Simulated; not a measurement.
# A series on the Fe3Al structure: LiRe3, KRe3, RbRe3, CsRe3: table of relaxed lattice constants and trends, by script

A script is to give a table of relaxed lattice constants and trends; the system is a series on the Fe3Al structure: LiRe3, KRe3, RbRe3, CsRe3.

All numbers are computed with the Python package of the program. Level of theory: DFT PBE+D3(BJ), plane waves, PAW.

## Step 1: The system

LiRe3 Fm-3m: The structure is cubic, space group Fm-3m (No. 225). The conventional cell has a = 6.110 Å, b = 6.110 Å, c = 6.110 Å, α = 90.00°, β = 90.00°, γ = 90.00°. Around Li (site symmetry m-3m) lie 8 Re at 2.65 Å. Around Re (site symmetry m-3m) lie 8 Re at 2.65 Å. Around Re (site symmetry -43m) lie 4 Li at 2.65 Å and 4 Re at 2.65 Å.

KRe3 Fm-3m: The structure is cubic, space group Fm-3m (No. 225). Conventional cell: a = 7.750 Å, b = 7.750 Å, c = 7.750 Å, α = 90.00°, β = 90.00°, γ = 90.00°. Around K (site symmetry m-3m) lie 8 Re at 3.36 Å. Re (site symmetry m-3m) has 8 Re at 3.36 Å as nearest neighbours. Around Re (site symmetry -43m) lie 4 K at 3.36 Å and 4 Re at 3.36 Å.

RbRe3 Fm-3m: Symmetry: Fm-3m, No. 225, cubic system. The conventional cell has a = 8.120 Å, b = 8.120 Å, c = 8.120 Å, α = 90.00°, β = 90.00°, γ = 90.00°. Around Rb (site symmetry m-3m) lie 8 Re at 3.52 Å. Around Re (site symmetry m-3m) lie 8 Re at 3.52 Å. Around Re (site symmetry -43m) lie 4 Rb at 3.52 Å and 4 Re at 3.52 Å.

CsRe3 Fm-3m: The structure is cubic, space group Fm-3m (No. 225). The conventional cell has a = 8.640 Å, b = 8.640 Å, c = 8.640 Å, α = 90.00°, β = 90.00°, γ = 90.00°. Cs (site symmetry m-3m) has 8 Re at 3.74 Å as nearest neighbours. Around Re (site symmetry m-3m) lie 8 Re at 3.74 Å. Re (site symmetry -43m) is surrounded by 4 Re at 3.74 Å and 4 Cs at 3.74 Å.

No structure file is read: the coordinates are typed or built in the script.

## Step 2: The script

File lire3_series.py:

```python
"""Element substitution on the Fe3Al prototype."""

import warnings

import dft
import matplotlib.pyplot as plt
import numpy as np
from tabulate import tabulate


def fe3al(first, second, a):
    return (
        dft.Lattice.fcc(a)
        .space_group(225)
        .atom(first, (0, 0, 0))
        .atom(second, (0.5, 0.5, 0.5))
        .atom(second, (0.25, 0.25, 0.25))
        .primitive()
    )


def run_phase(name, crystal, relax=True):
    calc = (
        crystal.calculation()
        .functional("pbe", dispersion="d3bj")
        .basis(460)
        .kpoints(spacing=0.33)
        .occupations("gaussian", width=0.1)
        .stress()
        .band_table()
    )
    if relax:
        calc = calc.relax(force_tolerance=0.01, cell=True)
    return calc.run()

def bulk_modulus(name, outcome, step=0.015):
    # B = -V dP/dV from the pressures of two uniformly scaled cells, atoms held at their fractions
    pressure = []
    for factor in (1 - step, 1.0, 1 + step):
        cell = dft.Crystal(lattice=dft.Lattice.of(outcome.lattice.cell_ang * factor ** (1 / 3)))
        for site in outcome.report["lattice"]["sites"]:
            cell = cell.atom(site["symbol"], site["position_frac"])
        pressure.append(np.trace(run_phase(name, cell, relax=False).report["stress_gpa"]) / 3)
    slope, bend = (pressure[0] - pressure[2]) / (2 * step), abs(pressure[0] + pressure[2] - 2 * pressure[1])
    # a jump of mesh or basis between the cells shows as a kink: no modulus then
    return float(slope) if bend < 12 * step**2 * abs(slope) + 0.15 and abs(pressure[1]) < 1.5 else float("nan")

def relaxed_twice(name, crystal):
    # the second pass draws mesh and plane waves anew for the relaxed cell
    first = run_phase(name, crystal)
    again = dft.Crystal(lattice=dft.Lattice.of(first.lattice.cell_ang))
    for site in first.report["lattice"]["sites"]:
        again = again.atom(site["symbol"], site["position_frac"])
    return run_phase(name, again)


def volume_per_atom(outcome):
    return abs(np.linalg.det(outcome.lattice.cell_ang)) / len(outcome.lattice.sites)


def main() -> None:
    # rough a for each member; the cell is relaxed
    warnings.simplefilter("ignore")

    phases = {}
    phases["LiRe3"] = fe3al("Li", "Re", 6.11)
    phases["KRe3"] = fe3al("K", "Re", 7.75)
    phases["RbRe3"] = fe3al("Rb", "Re", 8.12)
    phases["CsRe3"] = fe3al("Cs", "Re", 8.64)

    done = {}
    for name, crystal in phases.items():
        try:
            done[name] = relaxed_twice(name, crystal)
        except dft.NonConvergedError as error:
            print(name, "did not converge:", str(error)[:120])

    rows = [(name, (4 * len(o.lattice.sites) * volume_per_atom(o)) ** (1 / 3), volume_per_atom(o), bulk_modulus(name, o)) for name, o in done.items()]
    print(tabulate(rows, headers=["compound", "a (A)", "V (A^3/atom)", "B (GPa)"], floatfmt=".4f", tablefmt="github"))
    plt.figure(figsize=(4.5, 3))
    plt.bar([row[0] for row in rows], [row[2] for row in rows])
    plt.ylabel("V (A^3/atom)")
    plt.tight_layout()
    plt.savefig("series.png", dpi=100)


if __name__ == "__main__":
    main()
```

## Step 3: The input behind the calls

The engine receives this input (first run):

```yaml
crystal:
  lattice:
    bravais: fcc
    a: 6.11
  space_group: 225
  atoms:
    - { symbol: Li, position: [0.0, 0.0, 0.0] }
    - { symbol: Re, position: [0.5, 0.5, 0.5] }
    - { symbol: Re, position: [0.25, 0.25, 0.25] }
  reduce_to_primitive: true
basis:
  ecutwfc: 460.0
kpoints:
  mp_grid:
    kspacing: 0.33
hamiltonian:
  xc: pbe
  dispersion: d3bj
scf:
  occupations:
    method: gaussian
    width: 0.1
relax:
  f_tol: 0.01
  cell: {}
output:
  stress: true
  eigenvalues: true
```

## Step 4: The run

Command:

```sh
python lire3_series.py
```

Output:

```text
| compound   |   a (A) |   V (A^3/atom) |   B (GPa) |
|------------|---------|----------------|-----------|
| LiRe3      |  6.0342 |        13.7319 |  281.7076 |
| KRe3       |  6.3518 |        16.0166 |  210.8545 |
| RbRe3      |  6.4377 |        16.6756 |  197.5692 |
| CsRe3      |  6.5098 |        17.2419 |  201.2112 |
```

It took 1.9 min on 1 thread of Arm Neoverse V2, shared host; peak memory 0.57 GiB.

## Step 5: What each run gave

From the records of these 20 runs:

```csv
run,kind of run,system,energy (eV/atom),final volume (Å³/atom),pressure (GPa),SCF cycles in all,CPU time (s)
1,relaxation,LiRe3 (4 atoms),-8202.5762,13.73,-0.03,31,7.3
2,relaxation,LiRe3 (4 atoms),-8202.5762,13.73,-0.03,13,2.9
3,relaxation,KRe3 (4 atoms),-8534.4837,16.01,0.00,63,17
4,relaxation,KRe3 (4 atoms),-8534.4862,16.02,0.00,25,7.3
5,relaxation,RbRe3 (4 atoms),-8966.5184,16.69,-0.05,56,19
6,relaxation,RbRe3 (4 atoms),-8966.5186,16.68,0.00,27,7.9
7,relaxation,CsRe3 (4 atoms),-9567.2296,17.23,0.00,68,21
8,relaxation,CsRe3 (4 atoms),-9567.2078,17.24,0.00,26,8.7
9,single point,LiRe3 (4 atoms),-8202.5735,13.53,4.37,6,1.1
10,single point,LiRe3 (4 atoms),-8202.5762,13.73,-0.03,6,1.1
11,single point,LiRe3 (4 atoms),-8202.5735,13.94,-4.09,6,1.1
12,single point,KRe3 (4 atoms),-8534.4838,15.78,3.29,6,1.5
13,single point,KRe3 (4 atoms),-8534.4862,16.02,0.00,6,1.5
14,single point,KRe3 (4 atoms),-8534.4839,16.26,-3.03,6,1.5
15,single point,RbRe3 (4 atoms),-8966.5163,16.43,3.09,7,1.7
16,single point,RbRe3 (4 atoms),-8966.5187,16.68,0.00,7,1.7
17,single point,RbRe3 (4 atoms),-8966.5164,16.93,-2.84,7,1.8
18,single point,CsRe3 (4 atoms),-9567.2053,16.98,3.15,7,1.9
19,single point,CsRe3 (4 atoms),-9567.2078,17.24,0.00,7,1.9
20,single point,CsRe3 (4 atoms),-9567.2055,17.50,-2.89,7,1.9
```

Energies are free energies F = E - TS of the smeared occupations. Totals carry meaning only in balanced differences at one level of theory.

## Step 6: Path of the relaxation of run 1

The steps of the relaxation:

```csv
step,E - E(step 1) (eV/cell),largest force component (eV/Å),pressure (GPa),volume (Å³)
1,0.0000,0.0000,-9.74,57.02
2,0.2150,0.0000,24.69,50.98
3,-0.0662,0.0000,-1.26,55.17
4,-0.0674,0.0000,-0.02,54.93
5,-0.0661,0.0000,-0.03,54.93
```

Step 1 is the start. Step 5 repeats the geometry before it on a plane-wave basis chosen anew for that cell, so its energy need not be comparable with the rows above. Step 2 was tried and not accepted.

Lengths and angles in the start's conventional setting:

|  | before | after | change |
| --- | --- | --- | --- |
| a (Å) | 6.110 | 6.034 | -1.2 % |
| b (Å) | 6.110 | 6.034 | -1.2 % |
| c (Å) | 6.110 | 6.034 | -1.2 % |
| volume (Å³/atom) | 14.26 | 13.73 | -3.7 % |
| shortest distance (Å) | 2.646 | 2.613 | -1.2 % |
| space group (0.01 Å) | Fm-3m | Fm-3m | same |

Forces and stress were held to the start's 48 operations: a distortion of lower symmetry was not tested.

## Step 7: How the relaxation of run 4 went

Relaxation path:

```csv
step,energy from step 1 (eV/cell),largest force component (eV/Å),pressure (GPa),volume (Å³)
1,0.0000,0.0000,0.12,64.03
2,0.0001,0.0000,-0.22,64.13
3,0.0000,0.0000,0.00,64.07
4,0.0000,0.0000,0.00,64.07
```

Step 1 is the start. Step 4 repeats the geometry before it on a plane-wave basis chosen anew for that cell, so its energy need not be comparable with the rows above. Step 2 was tried and not accepted.

Lengths and angles in the start's conventional setting:

|  | before | after | change |
| --- | --- | --- | --- |
| a (Å) | 6.351 | 6.352 | 0.0 % |
| b (Å) | 6.351 | 6.352 | 0.0 % |
| c (Å) | 6.351 | 6.352 | 0.0 % |
| volume (Å³/atom) | 16.01 | 16.02 | +0.1 % |
| shortest distance (Å) | 2.750 | 2.750 | 0.0 % |
| space group (0.01 Å) | Fm-3m | Fm-3m | same |

Forces and stress were held to the start's 48 operations: a distortion of lower symmetry was not tested.

## Step 8: Outcome

| quantity | value |
| --- | --- |
| runs compared | 20 |
| LiRe3 (run 1): relaxed volume, space group | 13.73 Å³/atom, Fm-3m |
| LiRe3 (run 2): relaxed volume, space group | 13.73 Å³/atom, Fm-3m |
| KRe3 (run 3): relaxed volume, space group | 16.01 Å³/atom, Fm-3m |
| KRe3 (run 4): relaxed volume, space group | 16.02 Å³/atom, Fm-3m |
| RbRe3 (run 5): relaxed volume, space group | 16.69 Å³/atom, Fm-3m |
| RbRe3 (run 6): relaxed volume, space group | 16.68 Å³/atom, Fm-3m |

**Reading.** From smallest to largest: LiRe3 (13.73 Å³), KRe3 (16.02 Å³), RbRe3 (16.68 Å³) and CsRe3 (17.24 Å³). The largest is 26 % above the smallest. In run 1, the volume shrank by 3.7 % over 2 moves, and the space group stayed Fm-3m. In run 4, over 1 move the cell grew by 0.1 % in volume, and the space group stayed Fm-3m. Caveats:
- The bulk modulus is taken at fixed shape and positions, an upper value where these are free.
- Pressure is positive in compression.
- Spin-orbit coupling, which matters for elements this heavy, is left out.
- The cells are built on a prototype by substitution; a member may or may not take this structure in nature. Whether this is the phase that is stable at ambient conditions was not tested.
